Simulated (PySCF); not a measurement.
# Ne⁺, Ne²⁺: excitation energies in aug-cc-pVDZ-DK, part 2 of 4

Each state of neon is computed at each level; their differences give the excitation energy. How far do the methods differ?

PySCF 2.14.0; aug-cc-pVDZ-DK, scalar relativity by spin-free X2C-1e. The scripts are equivalent inputs of a driver's runs. The steps go on from the part before.

## Step 5: Ne²⁺ [He] 2s1 2p5

UHF:

input.py

```python
from pyscf import gto, scf, dft, mp, cc
import basis_set_exchange as bse
mol = gto.M(atom="Ne 0 0 0", charge=2, spin=2, symmetry="D2h",
            basis=gto.basis.parse(bse.get_basis("aug-cc-pVDZ-DK", elements=["Ne"], fmt="nwchem")),
            nucmod="G")
mf = scf.UHF(mol).sfx2c1e()
mf.irrep_nelec = {'Ag': (2, 1), 'B1u': (1, 1), 'B2u': (1, 1), 'B3u': (1, 0)}
mf.kernel()
```

The program printed:

```text
damping factor = 0
level_shift factor = 0
DIIS = <class 'pyscf.scf.diis.CDIIS'>
diis_start_cycle = 1
diis_space = 10
diis_damp = 0
SCF conv_tol = 1e-09
SCF conv_tol_grad = None
number electrons alpha = 5  beta = 3
cycle= 1 E= -125.472697874643  delta_E= -0.00139  |g|= 0.0127  |ddm|= 0.0218
cycle= 2 E= -125.472727312945  delta_E= -2.94e-05  |g|= 0.00188  |ddm|= 0.00323
cycle= 3 E= -125.472728052616  delta_E= -7.4e-07  |g|= 6.39e-05  |ddm|= 0.000668
cycle= 4 E= -125.472728054461  delta_E= -1.84e-09  |g|= 1.67e-05  |ddm|= 9.49e-05
cycle= 5 E= -125.472728054602  delta_E= -1.42e-10  |g|= 2.21e-06  |ddm|= 3.59e-05
converged SCF energy = -125.472728054602  <S^2> = 2.0032592  2S+1 = 3.002172
```

It used 0.07 s of CPU time after the integrals (shared host).

Orbital energies by shell (radii are means over both spins):

| shell | electrons | mean orbital energy (eV) | spread (eV) | rms radius (bohr) |
| --- | --- | --- | --- | --- |
| 1s α | 1 | -945.69 | 0 | 0.183 |
| 1s β | 1 | -940.44 | 0 | 0.183 |
| 2s α | 1 | -99.680 | 0 | 0.897 |
| 2p α | 3 | -69.889 | 3.674 | 0.927 |
| 2p β | 2 | -60.293 | 0 | 0.927 |

⟨S²⟩ = 2.003, ⟨L²⟩ = 2.00.

Spin-orbit constants on these orbitals (cm⁻¹; bare nucleus, screened nucleus, mean field): 2p 812.2, 649.7, 574.7. To first order in LS coupling the lowest level has J = 2 and lies 0.0356 eV below the centre of the term.

LDA:

input.py differs from the last one in:

```diff
@@ -5,3 +5,3 @@
             nucmod="G")
-mf = scf.UHF(mol).sfx2c1e()
+mf = dft.UKS(mol, xc="LDA,VWN").sfx2c1e()
 mf.irrep_nelec = {'Ag': (2, 1), 'B1u': (1, 1), 'B2u': (1, 1), 'B3u': (1, 0)}
```

The program printed:

```text
damping factor = 0
level_shift factor = 0
DIIS = <class 'pyscf.scf.diis.CDIIS'>
diis_start_cycle = 1
diis_space = 10
diis_damp = 0
SCF conv_tol = 1e-09
SCF conv_tol_grad = None
number electrons alpha = 5  beta = 3
XC functionals = LDA,VWN
    P. A. M. Dirac.,  Math. Proc. Cambridge Philos. Soc. 26, 376 (1930)
    F. Bloch.,  Z. Phys. 57, 545 (1929)
    S. H. Vosko, L. Wilk, and M. Nusair.,  Can. J. Phys. 58, 1200 (1980)
cycle= 1 E= -125.126433991374  delta_E= -0.00402  |g|= 0.0177  |ddm|= 0.19
cycle= 2 E= -125.126497322591  delta_E= -6.33e-05  |g|= 0.00995  |ddm|= 0.0344
cycle= 3 E= -125.126523773192  delta_E= -2.65e-05  |g|= 0.000279  |ddm|= 0.0131
cycle= 4 E= -125.126523805782  delta_E= -3.26e-08  |g|= 9.43e-06  |ddm|= 0.000508
cycle= 5 E= -125.126523805807  delta_E= -2.51e-11  |g|= 5.62e-09  |ddm|= 1.4e-05
converged SCF energy = -125.126523805807  <S^2> = 2.001088  2S+1 = 3.0007252
```

CPU time 0.14 s on a shared host, the integrals not counted.

PBE:

input.py differs from the last one in:

```diff
@@ -5,3 +5,3 @@
             nucmod="G")
-mf = dft.UKS(mol, xc="LDA,VWN").sfx2c1e()
+mf = dft.UKS(mol, xc="PBE").sfx2c1e()
 mf.irrep_nelec = {'Ag': (2, 1), 'B1u': (1, 1), 'B2u': (1, 1), 'B3u': (1, 0)}
```

The program printed:

```text
damping factor = 0
level_shift factor = 0
DIIS = <class 'pyscf.scf.diis.CDIIS'>
diis_start_cycle = 1
diis_space = 10
diis_damp = 0
SCF conv_tol = 1e-09
SCF conv_tol_grad = None
number electrons alpha = 5  beta = 3
XC functionals = PBE
    J. P. Perdew, K. Burke, and M. Ernzerhof.,  Phys. Rev. Lett. 77, 3865 (1996)
    J. P. Perdew, K. Burke, and M. Ernzerhof.,  Phys. Rev. Lett. 78, 1396 (1997)
    J. P. Perdew, K. Burke, and M. Ernzerhof.,  Phys. Rev. Lett. 77, 3865 (1996)
    J. P. Perdew, K. Burke, and M. Ernzerhof.,  Phys. Rev. Lett. 78, 1396 (1997)
cycle= 1 E= -125.785092263346  delta_E= -0.00315  |g|= 0.008  |ddm|= 0.139
cycle= 2 E= -125.785111891287  delta_E= -1.96e-05  |g|= 0.00382  |ddm|= 0.0152
cycle= 3 E= -125.785115728179  delta_E= -3.84e-06  |g|= 0.000478  |ddm|= 0.00554
cycle= 4 E= -125.785115800161  delta_E= -7.2e-08  |g|= 3.95e-05  |ddm|= 0.000664
cycle= 5 E= -125.785115800627  delta_E= -4.66e-10  |g|= 8.54e-06  |ddm|= 3.46e-05
converged SCF energy = -125.785115800627  <S^2> = 2.0008698  2S+1 = 3.0005798
```

CPU time 0.25 s on a shared host, the integrals not counted.

PBE0:

input.py differs from the last one in:

```diff
@@ -5,3 +5,3 @@
             nucmod="G")
-mf = dft.UKS(mol, xc="PBE").sfx2c1e()
+mf = dft.UKS(mol, xc="PBE0").sfx2c1e()
 mf.irrep_nelec = {'Ag': (2, 1), 'B1u': (1, 1), 'B2u': (1, 1), 'B3u': (1, 0)}
```

The program printed:

```text
damping factor = 0
level_shift factor = 0
DIIS = <class 'pyscf.scf.diis.CDIIS'>
diis_start_cycle = 1
diis_space = 10
diis_damp = 0
SCF conv_tol = 1e-09
SCF conv_tol_grad = None
number electrons alpha = 5  beta = 3
XC functionals = PBE0
    C. Adamo and V. Barone.,  J. Chem. Phys. 110, 6158 (1999)
    M. Ernzerhof and G. E. Scuseria.,  J. Chem. Phys. 110, 5029 (1999)
cycle= 1 E= -125.768728655319  delta_E= -0.00235  |g|= 0.00809  |ddm|= 0.0976
cycle= 2 E= -125.768755894694  delta_E= -2.72e-05  |g|= 0.00144  |ddm|= 0.0137
cycle= 3 E= -125.768756786586  delta_E= -8.92e-07  |g|= 0.000309  |ddm|= 0.0032
cycle= 4 E= -125.768756813498  delta_E= -2.69e-08  |g|= 3.52e-05  |ddm|= 0.000435
cycle= 5 E= -125.768756813855  delta_E= -3.57e-10  |g|= 2.09e-07  |ddm|= 5.33e-05
converged SCF energy = -125.768756813855  <S^2> = 2.0012038  2S+1 = 3.0008024
```

CPU time 0.25 s on a shared host, the integrals not counted.

r2SCAN:

input.py differs from the last one in:

```diff
@@ -5,3 +5,3 @@
             nucmod="G")
-mf = dft.UKS(mol, xc="PBE0").sfx2c1e()
+mf = dft.UKS(mol, xc="R2SCAN").sfx2c1e()
 mf.irrep_nelec = {'Ag': (2, 1), 'B1u': (1, 1), 'B2u': (1, 1), 'B3u': (1, 0)}
```

The program printed:

```text
damping factor = 0
level_shift factor = 0
DIIS = <class 'pyscf.scf.diis.CDIIS'>
diis_start_cycle = 1
diis_space = 10
diis_damp = 0
SCF conv_tol = 1e-09
SCF conv_tol_grad = None
number electrons alpha = 5  beta = 3
XC functionals = R2SCAN
    J. W. Furness, A. D. Kaplan, J. Ning, J. P. Perdew, and J. Sun.,  J. Phys. Chem. Lett. 11, 8208-8215 (2020)
    J. W. Furness, A. D. Kaplan, J. Ning, J. P. Perdew, and J. Sun.,  J. Phys. Chem. Lett. 11, 9248-9248 (2020)
    J. W. Furness, A. D. Kaplan, J. Ning, J. P. Perdew, and J. Sun.,  J. Phys. Chem. Lett. 11, 8208-8215 (2020)
    J. W. Furness, A. D. Kaplan, J. Ning, J. P. Perdew, and J. Sun.,  J. Phys. Chem. Lett. 11, 9248-9248 (2020)
cycle= 1 E= -125.819383639432  delta_E= -0.00243  |g|= 0.00722  |ddm|= 0.0925
cycle= 2 E= -125.819405592771  delta_E= -2.2e-05  |g|= 0.00169  |ddm|= 0.0141
cycle= 3 E= -125.819406665758  delta_E= -1.07e-06  |g|= 0.000691  |ddm|= 0.00318
cycle= 4 E= -125.81940679723  delta_E= -1.31e-07  |g|= 2.4e-06  |ddm|= 0.00103
cycle= 5 E= -125.819406797232  delta_E= -2.16e-12  |g|= 1.67e-07  |ddm|= 3.81e-06
converged SCF energy = -125.819406797232  <S^2> = 2.0013628  2S+1 = 3.0009084
```

It used 0.49 s of CPU time after the integrals (shared host).

BLYP:

input.py differs from the last one in:

```diff
@@ -5,3 +5,3 @@
             nucmod="G")
-mf = dft.UKS(mol, xc="R2SCAN").sfx2c1e()
+mf = dft.UKS(mol, xc="BLYP").sfx2c1e()
 mf.irrep_nelec = {'Ag': (2, 1), 'B1u': (1, 1), 'B2u': (1, 1), 'B3u': (1, 0)}
```

The program printed:

```text
damping factor = 0
level_shift factor = 0
DIIS = <class 'pyscf.scf.diis.CDIIS'>
diis_start_cycle = 1
diis_space = 10
diis_damp = 0
SCF conv_tol = 1e-09
SCF conv_tol_grad = None
number electrons alpha = 5  beta = 3
XC functionals = BLYP
    A. D. Becke.,  Phys. Rev. A 38, 3098 (1988)
    C. Lee, W. Yang, and R. G. Parr.,  Phys. Rev. B 37, 785 (1988)
    B. Miehlich, A. Savin, H. Stoll, and H. Preuss.,  Chem. Phys. Lett. 157, 200 (1989)
cycle= 1 E= -125.891682195071  delta_E= -0.00312  |g|= 0.0066  |ddm|= 0.14
cycle= 2 E= -125.891697561467  delta_E= -1.54e-05  |g|= 0.0029  |ddm|= 0.0125
cycle= 3 E= -125.891699733268  delta_E= -2.17e-06  |g|= 0.000534  |ddm|= 0.00446
cycle= 4 E= -125.891699820049  delta_E= -8.68e-08  |g|= 4.31e-06  |ddm|= 0.000715
cycle= 5 E= -125.891699820054  delta_E= -5.37e-12  |g|= 5.25e-08  |ddm|= 5.61e-06
converged SCF energy = -125.891699820054  <S^2> = 2.0009763  2S+1 = 3.0006508
```

It used 0.25 s of CPU time after the integrals (shared host).

M06-2X:

input.py differs from the last one in:

```diff
@@ -5,3 +5,3 @@
             nucmod="G")
-mf = dft.UKS(mol, xc="BLYP").sfx2c1e()
+mf = dft.UKS(mol, xc="M062X").sfx2c1e()
 mf.irrep_nelec = {'Ag': (2, 1), 'B1u': (1, 1), 'B2u': (1, 1), 'B3u': (1, 0)}
```

The program printed:

```text
damping factor = 0
level_shift factor = 0
DIIS = <class 'pyscf.scf.diis.CDIIS'>
diis_start_cycle = 1
diis_space = 10
diis_damp = 0
SCF conv_tol = 1e-09
SCF conv_tol_grad = None
number electrons alpha = 5  beta = 3
XC functionals = M062X
    Y. Zhao and D. G. Truhlar.,  Theor. Chem. Acc. 120, 215 (2008)
    Y. Zhao and D. G. Truhlar.,  Theor. Chem. Acc. 120, 215 (2008)
cycle= 1 E= -125.830488194796  delta_E= -0.00199  |g|= 0.0101  |ddm|= 0.112
cycle= 2 E= -125.830523103155  delta_E= -3.49e-05  |g|= 0.00208  |ddm|= 0.0152
cycle= 3 E= -125.830524543126  delta_E= -1.44e-06  |g|= 0.000506  |ddm|= 0.00422
cycle= 4 E= -125.830524621482  delta_E= -7.84e-08  |g|= 5.47e-05  |ddm|= 0.000699
cycle= 5 E= -125.830524622637  delta_E= -1.15e-09  |g|= 1.11e-06  |ddm|= 0.000101
cycle= 6 E= -125.830524622638  delta_E= -5.83e-13  |g|= 7.42e-08  |ddm|= 2.14e-06
converged SCF energy = -125.830524622638  <S^2> = 2.0018019  2S+1 = 3.001201
```

It used 0.57 s of CPU time after the integrals (shared host).

PW91:

input.py differs from the last one in:

```diff
@@ -5,3 +5,3 @@
             nucmod="G")
-mf = dft.UKS(mol, xc="M062X").sfx2c1e()
+mf = dft.UKS(mol, xc="PW91,PW91").sfx2c1e()
 mf.irrep_nelec = {'Ag': (2, 1), 'B1u': (1, 1), 'B2u': (1, 1), 'B3u': (1, 0)}
```

The program printed:

```text
damping factor = 0
level_shift factor = 0
DIIS = <class 'pyscf.scf.diis.CDIIS'>
diis_start_cycle = 1
diis_space = 10
diis_damp = 0
SCF conv_tol = 1e-09
SCF conv_tol_grad = None
number electrons alpha = 5  beta = 3
XC functionals = PW91,PW91
    J. P. Perdew. In P. Ziesche and H. Eschrig, editors, Proceedings of the 75. WE-Heraeus-Seminar and 21st Annual International Symposium on Electronic Structure of Solids, 11. Berlin, 1991. Akademie Verlag.
    J. P. Perdew, J. A. Chevary, S. H. Vosko, K. A. Jackson, M. R. Pederson, D. J. Singh, and C. Fiolhais.,  Phys. Rev. B 46, 6671 (1992)
    J. P. Perdew, J. A. Chevary, S. H. Vosko, K. A. Jackson, M. R. Pederson, D. J. Singh, and C. Fiolhais.,  Phys. Rev. B 48, 4978 (1993)
    J. P. Perdew. In P. Ziesche and H. Eschrig, editors, Proceedings of the 75. WE-Heraeus-Seminar and 21st Annual International Symposium on Electronic Structure of Solids, 11. Berlin, 1991. Akademie Verlag.
    J. P. Perdew, J. A. Chevary, S. H. Vosko, K. A. Jackson, M. R. Pederson, D. J. Singh, and C. Fiolhais.,  Phys. Rev. B 46, 6671 (1992)
    J. P. Perdew, J. A. Chevary, S. H. Vosko, K. A. Jackson, M. R. Pederson, D. J. Singh, and C. Fiolhais.,  Phys. Rev. B 48, 4978 (1993)
cycle= 1 E= -125.857665254935  delta_E= -0.00321  |g|= 0.00525  |ddm|= 0.139
cycle= 2 E= -125.857678026616  delta_E= -1.28e-05  |g|= 0.000865  |ddm|= 0.0104
cycle= 3 E= -125.857678220939  delta_E= -1.94e-07  |g|= 0.000431  |ddm|= 0.00192
cycle= 4 E= -125.857678272481  delta_E= -5.15e-08  |g|= 6.31e-06  |ddm|= 0.000552
cycle= 5 E= -125.857678272493  delta_E= -1.23e-11  |g|= 1.05e-06  |ddm|= 7.75e-06
converged SCF energy = -125.857678272493  <S^2> = 2.0008599  2S+1 = 3.0005732
```

It used 0.28 s of CPU time after the integrals (shared host).

CAM-B3LYP:

input.py differs from the last one in:

```diff
@@ -5,3 +5,3 @@
             nucmod="G")
-mf = dft.UKS(mol, xc="PW91,PW91").sfx2c1e()
+mf = dft.UKS(mol, xc="CAMB3LYP").sfx2c1e()
 mf.irrep_nelec = {'Ag': (2, 1), 'B1u': (1, 1), 'B2u': (1, 1), 'B3u': (1, 0)}
```

The program printed:

```text
damping factor = 0
level_shift factor = 0
DIIS = <class 'pyscf.scf.diis.CDIIS'>
diis_start_cycle = 1
diis_space = 10
diis_damp = 0
SCF conv_tol = 1e-09
SCF conv_tol_grad = None
number electrons alpha = 5  beta = 3
XC functionals = CAMB3LYP
    T. Yanai, D. P. Tew, and N. C. Handy.,  Chem. Phys. Lett. 393, 51 (2004)
cycle= 1 E= -125.843040733125  delta_E= -0.00257  |g|= 0.0103  |ddm|= 0.11
cycle= 2 E= -125.843083750953  delta_E= -4.3e-05  |g|= 0.00221  |ddm|= 0.0163
cycle= 3 E= -125.843085622374  delta_E= -1.87e-06  |g|= 0.000645  |ddm|= 0.00457
cycle= 4 E= -125.843085747348  delta_E= -1.25e-07  |g|= 4.74e-05  |ddm|= 0.000882
cycle= 5 E= -125.843085748186  delta_E= -8.38e-10  |g|= 6.86e-07  |ddm|= 8.46e-05
converged SCF energy = -125.843085748186  <S^2> = 2.0012281  2S+1 = 3.0008186
```

CPU time 0.36 s on a shared host, the integrals not counted.

## Step 6: Ne²⁺ [He] 2s1 2p5, continued

MP2 (valence):

Edit input.py of step 5 so:

```diff
@@ -5,4 +5,5 @@
             nucmod="G")
-mf = dft.UKS(mol, xc="CAMB3LYP").sfx2c1e()
+mf = scf.UHF(mol).sfx2c1e()
 mf.irrep_nelec = {'Ag': (2, 1), 'B1u': (1, 1), 'B2u': (1, 1), 'B3u': (1, 0)}
 mf.kernel()
+mp.UMP2(mf, frozen=1).kernel()
```

No log was kept for this step.

With 6 electrons correlated, the MP2 correlation energy is -0.13080 hartree (-0.02663 same spin, -0.10417 opposite spin); the SCS form gives -0.13388. Largest pairs of shells: 2p-2p -0.1192, 2s-2p -0.0116, 2s-2s 0.0000.

(Part 2 of 4 ends here.)
